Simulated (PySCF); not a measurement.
# One shape, several levels: KLi (Lithium Potassium)

Aim: a comparison of 6 runs (RPA@PBE/STO-6G, MP2/STO-6G, BCCD(T)/STO-6G, CCSDT(Q)/STO-6G, CCSDT/STO-6G, CISD/STO-6G) of KLi (Lithium Potassium). The job is set up through a Python script.

Program for the calculation: PySCF 2.14.0.

## (1) The structure to begin with

The species is KLi (2 atoms), typed as a singlet with charge 0. As SMILES, `[Li][K]`. The start is not the relaxed shape.

Bond lengths: Li1–K2 3.924 Å.

## (2) A single-point energy at RPA@PBE/STO-6G (run 1)

Contents of mol.xyz:

```xyz
2
KLi
Li     0.000000     0.000000    -0.654000
K      0.000000     0.000000     3.270000
```

Contents of run.py:

```python
from pyscf import gto, dft
from pyscf.gw.rpa import RPA

mol = gto.M(
    atom='mol.xyz',
    charge=0,
    verbose=3,
    spin=0,
    max_memory=1860,
    basis='sto-6g',
)

mf = dft.RKS(mol)
mf.xc = 'pbe'
mf.grids.level = 5
mf.conv_tol = 1e-10
mf.kernel()
if not mf.converged:
    mf = mf.newton().run(mf.mo_coeff, mf.mo_occ)

rpa = RPA(mf, frozen=5)
rpa.kernel()
e_exx = mf.to_hf().energy_tot(mf.make_rdm1())
e_tot = e_exx + rpa.e_corr
print('E(%s) = %.9f' % ('PBE', e_tot))
```

Command:

```console
OMP_NUM_THREADS=1 python run.py
```

The program printed:

```text
converged SCF energy = -605.162643109016

WARN: Even tempered Gaussians are generated as DF auxbasis for  Li K

E(RPA) = -604.704444037615  E_corr = -0.0841486635642561  E_hf = -604.620295374051
E(PBE) = -604.704456484
```

Wall time 2 s (1 thread of Arm Neoverse V2, shared host); peak memory 0.17 GiB.

## (3) The energy at MP2/STO-6G (run 2)

Contents of job.py:

```python
from pyscf import gto, mp

system = gto.M(
    atom='''
Li   0.000000   0.000000  -0.654000
K    0.000000   0.000000   3.270000
''',
    max_memory=1860,
    verbose=4,
    basis='sto-6g',
    spin=0,
)

mf = system.RHF()
mf.conv_tol = 1e-10
mf.kernel()
if not mf.converged:
    mf = mf.newton().run(mf.mo_coeff, mf.mo_occ)

pt = mp.MP2(mf, frozen=5).run()
e_final = pt.e_tot
print('E(%s) = %.9f' % ('MP2', e_final))
```

Command:

```console
OMP_NUM_THREADS=1 python job.py
```

The program printed:

```text
PySCF version 2.14.0

[INPUT] num. atoms = 2
[INPUT] num. electrons = 22
[INPUT] charge = 0
[INPUT] spin (= nelec alpha-beta = 2S) = 0
[INPUT] symmetry False subgroup None
[INPUT] Mole.unit = angstrom
[INPUT] Symbol           X                Y                Z      unit          X                Y                Z       unit  Magmom
[INPUT]  1 Li     0.000000000000   0.000000000000  -0.654000000000 AA    0.000000000000   0.000000000000  -1.235880885466 Bohr   0.0
[INPUT]  2 K      0.000000000000   0.000000000000   3.270000000000 AA    0.000000000000   0.000000000000   6.179404427328 Bohr   0.0

nuclear repulsion = 7.68682492926605
number of shells = 10
number of NR pGTOs = 108
number of NR cGTOs = 18
basis = sto-6g
ecp = {}

******** <class 'pyscf.scf.hf.RHF'> ********
method = RHF
initial guess = minao
damping factor = 0
level_shift factor = 0
DIIS = <class 'pyscf.scf.diis.CDIIS'>
diis_start_cycle = 1
diis_space = 8
diis_damp = 0
SCF conv_tol = 1e-10
SCF conv_tol_grad = None
SCF max_cycles = 50
direct_scf = True
direct_scf_tol = 1e-13
Set gradient conv threshold to 1e-05
Initial guess from minao.
init E= -604.215342039795
  HOMO = -0.107820071228792  LUMO = 0.0318587135378783  gap/eV = 3.80085
cycle= 1 E= -604.623068652697  delta_E= -0.408  |g|= 0.046  |ddm|= 1.23
  HOMO = -0.0689657258721643  LUMO = 0.117951400630876  gap/eV = 5.08627
cycle= 2 E= -604.626633387863  delta_E= -0.00356  |g|= 0.015  |ddm|= 0.296
  HOMO = -0.0731959657091987  LUMO = 0.124716368552944  gap/eV = 5.38547
cycle= 3 E= -604.626854656619  delta_E= -0.000221  |g|= 0.00326  |ddm|= 0.0587
  HOMO = -0.0741064424886635  LUMO = 0.125195577427286  gap/eV = 5.42328
cycle= 4 E= -604.626872603449  delta_E= -1.79e-05  |g|= 0.00056  |ddm|= 0.0214
  HOMO = -0.0740320602251143  LUMO = 0.12527567523867  gap/eV = 5.42344
cycle= 5 E= -604.626873110758  delta_E= -5.07e-07  |g|= 0.00011  |ddm|= 0.00291
  HOMO = -0.074017441059907  LUMO = 0.125317892620126  gap/eV = 5.42419
cycle= 6 E= -604.626873133288  delta_E= -2.25e-08  |g|= 1e-05  |ddm|= 0.000707
  HOMO = -0.0740120151334991  LUMO = 0.125318640289777  gap/eV = 5.42406
cycle= 7 E= -604.626873133416  delta_E= -1.29e-10  |g|= 7.69e-07  |ddm|= 5.61e-05
  HOMO = -0.0740121482308767  LUMO = 0.125319091004196  gap/eV = 5.42408
cycle= 8 E= -604.626873133417  delta_E= -1.14e-12  |g|= 1.01e-07  |ddm|= 4.12e-06
  HOMO = -0.0740120376311701  LUMO = 0.125319030558521  gap/eV = 5.42407
Extra cycle  E= -604.626873133417  delta_E= 2.27e-13  |g|= 3.66e-08  |ddm|= 7.11e-07
converged SCF energy = -604.626873133417

******** <class 'pyscf.mp.mp2.RMP2'> ********
nocc = 6, nmo = 13
frozen orbitals 5
E(RMP2) = -604.658010018103  E_corr = -0.0311368846857774
E(SCS-RMP2) = -604.660727468347  E_corr = -0.0338543349295326
E_corr(same-spin) = -0.00404991541546179
E_corr(oppo-spin) = -0.0270869692703156
E(MP2) = -604.658010018
```

Wall time 0.72 s (1 thread of Arm Neoverse V2, shared host); peak memory 0.11 GiB.

Run 3 isn't shown in full; the table further down has it.

## (4) A single-point energy at CCSDT(Q)/STO-6G (run 4)

Contents of calc.py:

```python
from pyscf import gto, scf, cc

mol = gto.M(
    atom=[
    ('Li', (0.000000, 0.000000, -0.654000)),
    ('K', (0.000000, 0.000000, 3.270000)),
],
    charge=0,
    max_memory=1860,
    basis='sto-6g',
    spin=0,
    verbose=4,
)

mf = scf.RHF(mol)
mf.conv_tol = 1e-10
mf.kernel()
if not mf.converged:
    mf = mf.newton().run(mf.mo_coeff, mf.mo_occ)

mycc = cc.CCSDT(mf, frozen=5)
mycc.kernel()
e_bracket, e_q = mycc.ccsdt_q()
e_final = mycc.e_tot + e_q
print('Final energy', e_final)
```

Command:

```console
OMP_NUM_THREADS=1 python calc.py
```

The program printed:

```text
PySCF version 2.14.0

[INPUT] num. atoms = 2
[INPUT] num. electrons = 22
[INPUT] charge = 0
[INPUT] spin (= nelec alpha-beta = 2S) = 0
[INPUT] symmetry False subgroup None
[INPUT] Mole.unit = angstrom
[INPUT] Symbol           X                Y                Z      unit          X                Y                Z       unit  Magmom
[INPUT]  1 Li     0.000000000000   0.000000000000  -0.654000000000 AA    0.000000000000   0.000000000000  -1.235880885466 Bohr   0.0
[INPUT]  2 K      0.000000000000   0.000000000000   3.270000000000 AA    0.000000000000   0.000000000000   6.179404427328 Bohr   0.0

nuclear repulsion = 7.68682492926605
number of shells = 10
number of NR pGTOs = 108
number of NR cGTOs = 18
basis = sto-6g
ecp = {}

[... 35 lines left out ...]
converged SCF energy = -604.626873133417
[... 16 lines left out ...]
WARN: A large `blksize` is being used, which may cause large memory consumption
[... 3 lines left out ...]
WARN: A large `blksize_oovv` is being used, which may cause large memory consumption
[... 3 lines left out ...]
WARN: A large `blksize_oooo` is being used, which may cause large memory consumption
[... 12 lines left out ...]
Init t2, MP2 energy = -604.658010017787  E_corr(MP2) -0.031136884370
[... 15 lines left out ...]
RCCSDT converged
[... 5 lines left out ...]
Final energy -604.6722703429386
```

Wall time 1.4 s (1 thread of Arm Neoverse V2, shared host); peak memory 0.11 GiB.

Run 5 isn't shown in full; the table further down has it.

## (5) A single-point energy at CISD/STO-6G (run 6)

Contents of input.xyz:

```xyz
2
KLi
Li     0.000000     0.000000    -0.654000
K      0.000000     0.000000     3.270000
```

Contents of input.py:

```python
from pyscf import gto, ci

mol = gto.M(
    atom='input.xyz',
    max_memory=1860,
    basis='sto-6g',
    verbose=4,
    spin=0,
)

mf = mol.RHF()
mf.conv_tol = 1e-10
mf.kernel()
if not mf.converged:
    mf = mf.newton().run(mf.mo_coeff, mf.mo_occ)

cisd = ci.CISD(mf, frozen=5)
cisd.kernel()
etot = cisd.e_tot
print('Final energy', etot)
```

Command:

```console
OMP_NUM_THREADS=1 python input.py
```

The program printed:

```text
PySCF version 2.14.0

[INPUT] num. atoms = 2
[INPUT] num. electrons = 22
[INPUT] charge = 0
[INPUT] spin (= nelec alpha-beta = 2S) = 0
[INPUT] symmetry False subgroup None
[INPUT] Mole.unit = angstrom
[INPUT] Symbol           X                Y                Z      unit          X                Y                Z       unit  Magmom
[INPUT]  1 Li     0.000000000000   0.000000000000  -0.654000000000 AA    0.000000000000   0.000000000000  -1.235880885466 Bohr   0.0
[INPUT]  2 K      0.000000000000   0.000000000000   3.270000000000 AA    0.000000000000   0.000000000000   6.179404427328 Bohr   0.0

nuclear repulsion = 7.68682492926605
number of shells = 10
number of NR pGTOs = 108
number of NR cGTOs = 18
basis = sto-6g
ecp = {}

******** <class 'pyscf.scf.hf.RHF'> ********
method = RHF
initial guess = minao
damping factor = 0
level_shift factor = 0
DIIS = <class 'pyscf.scf.diis.CDIIS'>
diis_start_cycle = 1
diis_space = 8
diis_damp = 0
SCF conv_tol = 1e-10
SCF conv_tol_grad = None
SCF max_cycles = 50
direct_scf = True
direct_scf_tol = 1e-13
Set gradient conv threshold to 1e-05
Initial guess from minao.
init E= -604.215342039795
  HOMO = -0.107820071228792  LUMO = 0.0318587135378783  gap/eV = 3.80085
cycle= 1 E= -604.623068652697  delta_E= -0.408  |g|= 0.046  |ddm|= 1.23
  HOMO = -0.0689657258721643  LUMO = 0.117951400630876  gap/eV = 5.08627
cycle= 2 E= -604.626633387863  delta_E= -0.00356  |g|= 0.015  |ddm|= 0.296
  HOMO = -0.0731959657091987  LUMO = 0.124716368552944  gap/eV = 5.38547
cycle= 3 E= -604.626854656619  delta_E= -0.000221  |g|= 0.00326  |ddm|= 0.0587
  HOMO = -0.0741064424886635  LUMO = 0.125195577427286  gap/eV = 5.42328
cycle= 4 E= -604.626872603449  delta_E= -1.79e-05  |g|= 0.00056  |ddm|= 0.0214
  HOMO = -0.0740320602251143  LUMO = 0.12527567523867  gap/eV = 5.42344
cycle= 5 E= -604.626873110758  delta_E= -5.07e-07  |g|= 0.00011  |ddm|= 0.00291
  HOMO = -0.074017441059907  LUMO = 0.125317892620126  gap/eV = 5.42419
cycle= 6 E= -604.626873133288  delta_E= -2.25e-08  |g|= 1e-05  |ddm|= 0.000707
  HOMO = -0.0740120151334991  LUMO = 0.125318640289777  gap/eV = 5.42406
cycle= 7 E= -604.626873133416  delta_E= -1.29e-10  |g|= 7.69e-07  |ddm|= 5.61e-05
  HOMO = -0.0740121482308767  LUMO = 0.125319091004196  gap/eV = 5.42408
cycle= 8 E= -604.626873133417  delta_E= -1.14e-12  |g|= 1.01e-07  |ddm|= 4.12e-06
  HOMO = -0.0740120376311701  LUMO = 0.125319030558521  gap/eV = 5.42407
Extra cycle  E= -604.626873133417  delta_E= 2.27e-13  |g|= 3.66e-08  |ddm|= 7.11e-07
converged SCF energy = -604.626873133417

******** <class 'pyscf.ci.cisd.RCISD'> ********
CISD nocc = 6, nmo = 13
frozen orbitals 5
max_cycle = 50
direct = 0
conv_tol = 1e-09
max_cycle = 50
max_space = 12
lindep = 0
nroots = 1
Init t2, MP2 energy = -0.03113688436972
RCISD converged
E(RCISD) = -604.6699856372037  E_corr = -0.0431125037865123
Final energy -604.6699856372037
```

It took 0.84 s on 1 thread of Arm Neoverse V2, shared host; peak memory 0.11 GiB.

## (6) Overview of the runs

```csv
run,level,integration grid,energy (Eh),dipole moment (D) of the reference,HOMO energy (eV),LUMO energy (eV),wall time
1,RPA@PBE/STO-6G,5,-604.704456,5.63,-0.91,0.21,2 s
2,MP2/STO-6G,–,-604.658010,8.30,-2.01,3.41,0.72 s
3,BCCD(T)/STO-6G,–,-604.672237,–,–,–,1.3 s
4,CCSDT(Q)/STO-6G,–,-604.672270,8.30,-2.01,3.41,1.4 s
5,CCSDT/STO-6G,–,-604.672290,8.30,-2.01,3.41,1.1 s
6,CISD/STO-6G,–,-604.669986,8.30,-2.01,3.41,0.84 s
```

## (7) Summary of results

| quantity | value |
| --- | --- |
| run 6: total energy | -604.66999 Eh |
| run 6: dipole moment (Hartree–Fock density) | 8.30 D |
| run 6: HOMO energy (Hartree–Fock orbitals) | -2.01 eV |
| run 6: LUMO energy (Hartree–Fock orbitals) | 3.41 eV |
| run 6: HOMO–LUMO gap (Hartree–Fock orbitals) | 5.42 eV |
| run 6: correlation energy (5 core orbitals frozen) | -43.1 mEh |

In words: All runs together took 7.4 s, the longest 2 s.
